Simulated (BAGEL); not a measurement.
# GeN2H6 (SMILES [NH2][GeH2][NH2]) at RI-MP2/cc-pVDZ (density fitting with qzvpp-jkfit)

Aim: the energy change on altering one bond length of GeN2H6 at RI-MP2/cc-pVDZ (density fitting with qzvpp-jkfit), from 2 runs. 

The results are computed with BAGEL 1.2.2.

### Step 1. The structure to begin with

GeN2H6: 9 atoms, total charge 0, spin state singlet. SMILES: `[NH2][GeH2][NH2]`. Geometry: relaxed at PBE0-D4/def2-TZVP. This is one conformer, not always the lowest.

Bond lengths: N1–Ge2 1.832 Å, Ge2–N3 1.832 Å, N1–H4 1.010 Å, N1–H5 1.010 Å, Ge2–H6 1.547 Å, Ge2–H7 1.547 Å, N3–H8 1.010 Å, N3–H9 1.010 Å. Some angles: N1–Ge2–N3 103.7°, N1–Ge2–H6 105.1°, N1–Ge2–H7 116.8°, N3–Ge2–H6 116.8°, N3–Ge2–H7 105.1°, Ge2–N1–H4 114.5°, Ge2–N1–H5 115.2°, Ge2–N3–H8 115.2°, Ge2–N3–H9 114.4°, H6–Ge2–H7 109.7°.

### Step 2. The energy at RI-MP2/cc-pVDZ (density fitting with qzvpp-jkfit)

Input file mp2.json:

```json
{ "bagel" : [

{
  "title" : "molecule",
  "basis" : "cc-pvdz.json",
  "df_basis" : "qzvpp-jkfit",
  "angstrom" : true,
  "geometry" : [
    { "atom" : "N", "xyz" : [   -1.105800,    0.639500,   -0.846000 ] },
    { "atom" : "Ge", "xyz" : [    0.520900,    0.271500,   -0.087500 ] },
    { "atom" : "N", "xyz" : [    0.178700,   -1.162400,    1.000600 ] },
    { "atom" : "H", "xyz" : [   -1.468700,   -0.096700,   -1.435300 ] },
    { "atom" : "H", "xyz" : [   -1.162400,    1.519600,   -1.337900 ] },
    { "atom" : "H", "xyz" : [    0.949100,    1.586100,    0.605600 ] },
    { "atom" : "H", "xyz" : [    1.642800,   -0.204000,   -1.040000 ] },
    { "atom" : "H", "xyz" : [    0.995600,   -1.630900,    1.365300 ] },
    { "atom" : "H", "xyz" : [   -0.461700,   -0.969200,    1.758000 ] }
  ]
},
{ "title" : "hf" },
{ "title" : "mp2", "ncore" : 11 }

]}
```

The basis set cc-pVDZ is read from a file made from the Basis Set Exchange's data (not shown).

Run with:

```bash
$ BAGEL_NUM_THREADS=1 BAGEL mp2.json > mp2.out
```

The log of the run:

```text
* using 1 threads per process

  ===============================================================
  ===============================================================

  *** Geometry ***

  { "atom" : "N", "xyz" : [     -2.089659,      1.208480,     -1.598708 ] },
  { "atom" : "Ge", "xyz" : [      0.984358,      0.513061,     -0.165351 ] },
  { "atom" : "N", "xyz" : [      0.337694,     -2.196618,      1.890860 ] },
  { "atom" : "H", "xyz" : [     -2.775441,     -0.182737,     -2.712324 ] },
  { "atom" : "H", "xyz" : [     -2.196618,      2.871628,     -2.528265 ] },
  { "atom" : "H", "xyz" : [      1.793539,      2.997295,      1.144418 ] },
  { "atom" : "H", "xyz" : [      3.104442,     -0.385504,     -1.965315 ] },
  { "atom" : "H", "xyz" : [      1.881411,     -3.081954,      2.580043 ] },
  { "atom" : "H", "xyz" : [     -0.872487,     -1.831523,      3.322139 ] },

  Number of auxiliary basis functions:      528

  Since a DF basis is specified, we compute 2- and 3-index integrals:
    o Being stored without compression. Storage requirement is 0.031 GB

  Number of basis functions:       85
  Number of electrons      :       52

    * METHOD: MOLECULE                             0.31

  *** RHF ***

  === Nuclear Repulsion ===
   215.1071607444

      * DIIS with orbital gradients will be used.

  === RHF iteration (cc-pvdz.json) ===
      0      -2187.44573426          0.02038297           0.09
      1      -2187.64263511          0.01349744           0.08
      2      -2187.74590109          0.00129030           0.08
      3      -2187.74728335          0.00017306           0.08
      4      -2187.74730832          0.00004395           0.08
      5      -2187.74731076          0.00001460           0.08
      6      -2187.74731113          0.00000412           0.08
      7      -2187.74731115          0.00000099           0.09
      8      -2187.74731116          0.00000023           0.08
      9      -2187.74731116          0.00000008           0.08
     10      -2187.74731116          0.00000002           0.08
     11      -2187.74731116          0.00000001           0.08
    * SCF iteration converged.

    * Permanent dipole moment:
           (   -0.222389,    -0.120572,     0.037243) a.u.

    * METHOD: HF                                   1.18

  *** RHF ***

  === Nuclear Repulsion ===
   215.1071607444

      * DIIS with orbital gradients will be used.

  === RHF iteration (cc-pvdz.json) ===
      0      -2187.74731116          0.00000000           0.08
    * SCF iteration converged.

    * Permanent dipole moment:
           (   -0.222389,    -0.120572,     0.037243) a.u.

  === DF-MP2 calculation ===

    * freezing 11 orbitals
    * 3-index integral transformation done
    * assembly done

      MP2 correlation energy:   -0.4699391997      0.05

      MP2 total energy:       -2188.2172503556

    * METHOD: MP2                                  0.22

  ===============================================================
```

It took 1.9 s on 1 thread of AMD EPYC 7B13 (Zen 3), shared host; peak memory 0.14 GiB.

### Step 3. The distorted shape

Input file input.json:

```json
{ "bagel": [

{
  "title": "molecule",
  "basis": "cc-pvdz.json",
  "df_basis": "qzvpp-jkfit",
  "angstrom": true,
  "geometry": [
    { "atom": "N", "xyz": [      -0.913705,       0.581547,      -1.073191 ] },
    { "atom": "Ge", "xyz": [       0.712995,       0.213547,      -0.314691 ] },
    { "atom": "N", "xyz": [       0.370795,      -1.220353,       0.773409 ] },
    { "atom": "H", "xyz": [      -1.276605,      -0.154653,      -1.662491 ] },
    { "atom": "H", "xyz": [      -0.970305,       1.461647,      -1.565091 ] },
    { "atom": "H", "xyz": [       1.141195,       1.528147,       0.378409 ] },
    { "atom": "H", "xyz": [       1.834895,      -0.261953,      -1.267191 ] },
    { "atom": "H", "xyz": [       1.187695,      -1.688853,       1.138109 ] },
    { "atom": "H", "xyz": [      -0.461700,      -0.969200,       1.758000 ] }
  ]
},

{ "title": "hf", "charge": 0 },

{ "title": "mp2", "charge": 0, "ncore": 11 }

]}
```

The basis set cc-pVDZ is read from a file made from the Basis Set Exchange's data (not shown).

Run with:

```bash
$ BAGEL_NUM_THREADS=1 BAGEL input.json > input.out
```

The log of the run:

```text
* using 1 threads per process

  ===============================================================
  ===============================================================

  *** Geometry ***

  { "atom" : "N", "xyz" : [     -1.726652,      1.098965,     -2.028037 ] },
  { "atom" : "Ge", "xyz" : [      1.347365,      0.403545,     -0.594680 ] },
  { "atom" : "N", "xyz" : [      0.700701,     -2.306133,      1.461531 ] },
  { "atom" : "H", "xyz" : [     -2.412434,     -0.292252,     -3.141653 ] },
  { "atom" : "H", "xyz" : [     -1.833611,      2.762113,     -2.957593 ] },
  { "atom" : "H", "xyz" : [      2.156546,      2.887779,      0.715089 ] },
  { "atom" : "H", "xyz" : [      3.467449,     -0.495019,     -2.394644 ] },
  { "atom" : "H", "xyz" : [      2.244418,     -3.191470,      2.150714 ] },
  { "atom" : "H", "xyz" : [     -0.872487,     -1.831523,      3.322139 ] },

  Number of auxiliary basis functions:      528

  Since a DF basis is specified, we compute 2- and 3-index integrals:
    o Being stored without compression. Storage requirement is 0.031 GB

  Number of basis functions:       85
  Number of electrons      :       52

    * METHOD: MOLECULE                             0.30

  *** RHF ***

  === Nuclear Repulsion ===
   213.5440098932

      * DIIS with orbital gradients will be used.

  === RHF iteration (cc-pvdz.json) ===
      0      -2187.39838858          0.01995353           0.09
      1      -2187.58450972          0.01376724           0.08
      2      -2187.69686174          0.00136178           0.08
      3      -2187.69847914          0.00037584           0.08
      4      -2187.69857964          0.00013686           0.08
      5      -2187.69859686          0.00003223           0.08
      6      -2187.69859869          0.00000977           0.12
      7      -2187.69859886          0.00000306           0.08
      8      -2187.69859887          0.00000127           0.08
      9      -2187.69859887          0.00000053           0.08
     10      -2187.69859887          0.00000024           0.08
     11      -2187.69859887          0.00000012           0.08
     12      -2187.69859887          0.00000004           0.08
     13      -2187.69859887          0.00000001           0.08
     14      -2187.69859887          0.00000001           0.08
    * SCF iteration converged.

    * Permanent dipole moment:
           (   -0.222869,    -0.137027,     0.038523) a.u.

    * METHOD: HF                                   1.42

  *** RHF ***

  === Nuclear Repulsion ===
   213.5440098932

      * DIIS with orbital gradients will be used.

  === RHF iteration (cc-pvdz.json) ===
      0      -2187.69859887          0.00000000           0.08
    * SCF iteration converged.

    * Permanent dipole moment:
           (   -0.222869,    -0.137027,     0.038523) a.u.

  === DF-MP2 calculation ===

    * freezing 11 orbitals
    * 3-index integral transformation done
    * assembly done

      MP2 correlation energy:   -0.4774086164      0.05

      MP2 total energy:       -2188.1760074911

    * METHOD: MP2                                  0.23

  ===============================================================
```

Wall time 2.2 s (1 thread of AMD EPYC 7B13 (Zen 3), shared host); peak memory 0.14 GiB.

### Step 4. Summary of results

At RI-MP2/cc-pVDZ (density fitting with qzvpp-jkfit), 11 core orbitals frozen:

| quantity | value |
| --- | --- |
| first shape: total energy | -2188.21725 Eh |
| first shape: correlation energy (11 core orbitals frozen) | -469.9 mEh |
| distorted shape: total energy | -2188.17601 Eh |
| distorted shape: correlation energy (11 core orbitals frozen) | -477.4 mEh |
| energy change with the N3–H9 bond stretched from 1.010 to 1.314 Å | 1.122 eV |

In words: With the N3–H9 bond stretched from 1.010 to 1.314 Å the energy rises by 1.12 eV (26 kcal/mol). The first shape isn't relaxed at this level, so the change isn't measured from a minimum.
